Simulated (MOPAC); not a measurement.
# C2HBClFOS (SMILES O=C1SC1(F)BCl) at AM1

What is the electrostatic solvation energy at fixed shape (COSMO, benzene) of C2HBClFOS at AM1? 

The calculation is run with MOPAC 23.2.5.

### 1 The molecule

The species is C2HBClFOS (8 atoms), meant as a singlet with charge 0. As SMILES, `O=C1SC1(F)BCl`. The shape comes from a force field and isn't a relaxed structure. This is one conformer, not always the lowest.

Bond lengths: O1–C2 1.262 Å, C2–S3 1.921 Å, C2–C4 1.520 Å, S3–C4 1.752 Å, C4–F5 1.306 Å, C4–B6 1.605 Å, B6–Cl7 1.831 Å, B6–H8 1.181 Å. Some angles: O1–C2–S3 152.2°, O1–C2–C4 147.7°, S3–C2–C4 59.9°, C2–S3–C4 48.6°, C2–C4–S3 71.5°, C2–C4–F5 115.9°, C2–C4–B6 112.5°, S3–C4–F5 116.6°, S3–C4–B6 110.0°, F5–C4–B6 120.5°.

### 2 Energy and forces at AM1

The input, calc.mop:

```
AM1 DISP GRADIENTS BONDS 1SCF AUX(PRECISION=6) THREADS=1
gradient of C2HBClFOS

O -0.311500 1 -2.299400 1 1.145400 1
C -0.310400 1 -1.044800 1 1.013300 1
S -0.928500 1 0.712600 1 1.480400 1
C 0.337700 1 0.181300 1 0.392000 1
F 1.566600 1 0.425800 1 0.761900 1
B -0.116400 1 0.410100 1 -1.130700 1
Cl 0.050000 1 2.078900 1 -1.866500 1
H -0.195300 1 -0.521600 1 -1.851600 1
```

On the command line:

```bash
$ mopac calc.mop
```

calc.out:

```text
MOPAC v23.2.5
AM1 CALCULATION RESULTS
[...]
           Empirical Formula: C2 H O S F B Cl  =     8 atoms
      MOLECULAR POINT GROUP   :   C1
[...]
     SCF FIELD WAS ACHIEVED
[...]
                              SUM =        -19.95314 KCAL/MOL = FINAL HEAT OF FORMATION
          TOTAL ENERGY            =      -1710.43448 EV
          ELECTRONIC ENERGY       =      -4878.05501 EV
          CORE-CORE REPULSION     =       3167.62053 EV
          COSMO AREA              =        145.04 SQUARE ANGSTROMS
          COSMO VOLUME            =        138.55 CUBIC ANGSTROMS
          GRADIENT NORM           =        248.74428          =       87.94439 PER ATOM
          IONIZATION POTENTIAL    =         10.122397 EV
          HOMO LUMO ENERGIES (EV) =        -10.122 -1.407
          NO. OF FILLED LEVELS    =         19
          MOLECULAR WEIGHT        =        138.3507         POINT GROUP:  C1
[...]
                             CARTESIAN COORDINATES
   1    O       -0.311500000    -2.299400000     1.145400000
   2    C       -0.310400000    -1.044800000     1.013300000
   3    S       -0.928500000     0.712600000     1.480400000
   4    C        0.337700000     0.181300000     0.392000000
   5    F        1.566600000     0.425800000     0.761900000
   6    B       -0.116400000     0.410100000    -1.130700000
   7   Cl        0.050000000     2.078900000    -1.866500000
   8    H       -0.195300000    -0.521600000    -1.851600000
           Empirical Formula: C2 H O S F B Cl  =     8 atoms
      MOLECULAR POINT GROUP   :   C1
[...]
              NET ATOMIC CHARGES AND DIPOLE CONTRIBUTIONS
  ATOM NO.   TYPE          CHARGE      No. of ELECS.   s-Pop       p-Pop
    1          O          -0.150237        6.1502     1.92037     4.22986
    2          C           0.176403        3.8236     1.30773     2.51586
    3          S          -0.062010        6.0620     1.93095     4.13106
    4          C          -0.107160        4.1072     1.25389     2.85327
    5          F          -0.069028        7.0690     1.90312     5.16591
    6          B           0.336832        2.6632     1.25870     1.40447
    7         Cl          -0.165834        7.1658     1.98588     5.17995
    8          H           0.041034        0.9590     0.95897
 DIPOLE           X         Y         Z       TOTAL
 POINT-CHG.    -0.722    -0.768    -1.571     1.892
 HYBRID         0.444    -0.159     0.222     0.522
 SUM           -0.277    -0.927    -1.348     1.659
[...]
 * JOB ENDED NORMALLY *
[...]
```

Run time: 0.04 s. Hardware: 1 thread of Arm Neoverse N1, shared host.

### 3 A single-point energy at AM1 (COSMO benzene)

The input, run.py:

```python
from ase.calculators.mopac import MOPAC
from ase import Atoms

mol = Atoms(
    ['O', 'C', 'S', 'C', 'F', 'B', 'Cl', 'H'],
    positions=[
        [-0.311500, -2.299400, 1.145400],
        [-0.310400, -1.044800, 1.013300],
        [-0.928500, 0.712600, 1.480400],
        [0.337700, 0.181300, 0.392000],
        [1.566600, 0.425800, 0.761900],
        [-0.116400, 0.410100, -1.130700],
        [0.050000, 2.078900, -1.866500],
        [-0.195300, -0.521600, -1.851600],
    ],
)
calc = MOPAC(label="job", method="AM1", task="1SCF GRADIENTS EPS=2.27 AUX(PRECISION=9) THREADS=1", charge=0)
mol.calc = calc
energy = mol.get_potential_energy()
print("E =", round(energy, 6), "eV")
homo, lumo = calc.get_homo_lumo_levels()
print(f"HOMO {homo:.3f} eV, LUMO {lumo:.3f} eV, gap {lumo - homo:.3f} eV")
```

On the command line:

```bash
$ export ASE_MOPAC_COMMAND="mopac PREFIX.mop > /dev/null 2>&1"
$ python run.py
```

The log of the run:

```text
E = -0.957074 eV
HOMO -10.118 eV, LUMO -1.346 eV, gap 8.773 eV
```

The calculator wrote job.mop:

```
AM1 1SCF GRADIENTS EPS=2.27 AUX(PRECISION=9) THREADS=1 DISP RELSCF=0.0001 
Title: ASE calculation

 O  -0.3115 1 -2.2994 1 1.1454 1
 C  -0.3104 1 -1.0448 1 1.0133 1
 S  -0.9285 1 0.7126 1 1.4804 1
 C  0.3377 1 0.1813 1 0.392 1
 F  1.5666 1 0.4258 1 0.7619 1
 B  -0.1164 1 0.4101 1 -1.1307 1
 Cl 0.05 1 2.0789 1 -1.8665 1
 H  -0.1953 1 -0.5216 1 -1.8516 1
```

Run time: 0.26 s. Hardware: 1 thread of Arm Neoverse N1, shared host.

### 4 Summary of results

Level: AM1.

| quantity | value |
| --- | --- |
| gas phase: total energy | -62.85731 Eh |
| gas phase: dipole moment | 1.66 D |
| gas phase: HOMO energy | -10.12 eV |
| gas phase: LUMO energy | -1.41 eV |
| gas phase: HOMO–LUMO gap | 8.71 eV |
| gas phase: heat of formation at this unrelaxed shape | -20.0 kcal/mol |
| gas phase: largest force on an atom | 6.854 eV/Å |
| COSMO, benzene: total energy | -62.86068 Eh |
| COSMO, benzene: dipole moment | 1.93 D |
| COSMO, benzene: HOMO energy | -10.12 eV |
| COSMO, benzene: LUMO energy | -1.35 eV |
| COSMO, benzene: HOMO–LUMO gap | 8.77 eV |
| COSMO, benzene: heat of formation at this unrelaxed shape | -22.1 kcal/mol |
| COSMO, benzene: largest force on an atom | 6.862 eV/Å |
| energy change from gas to solvent at fixed shape | -0.092 eV |

What this shows: The solvent model (COSMO, benzene) lowers the energy by 0.09 eV (−2.1 kcal/mol) at the same shape. It holds the electrostatic part alone, without cavity or dispersion terms. The largest force (COSMO, benzene) is 6.86 eV/Å: the shape isn't a stationary point for this species at this level. The largest force (gas phase) is 6.85 eV/Å: the shape isn't a stationary point for this species at this level.
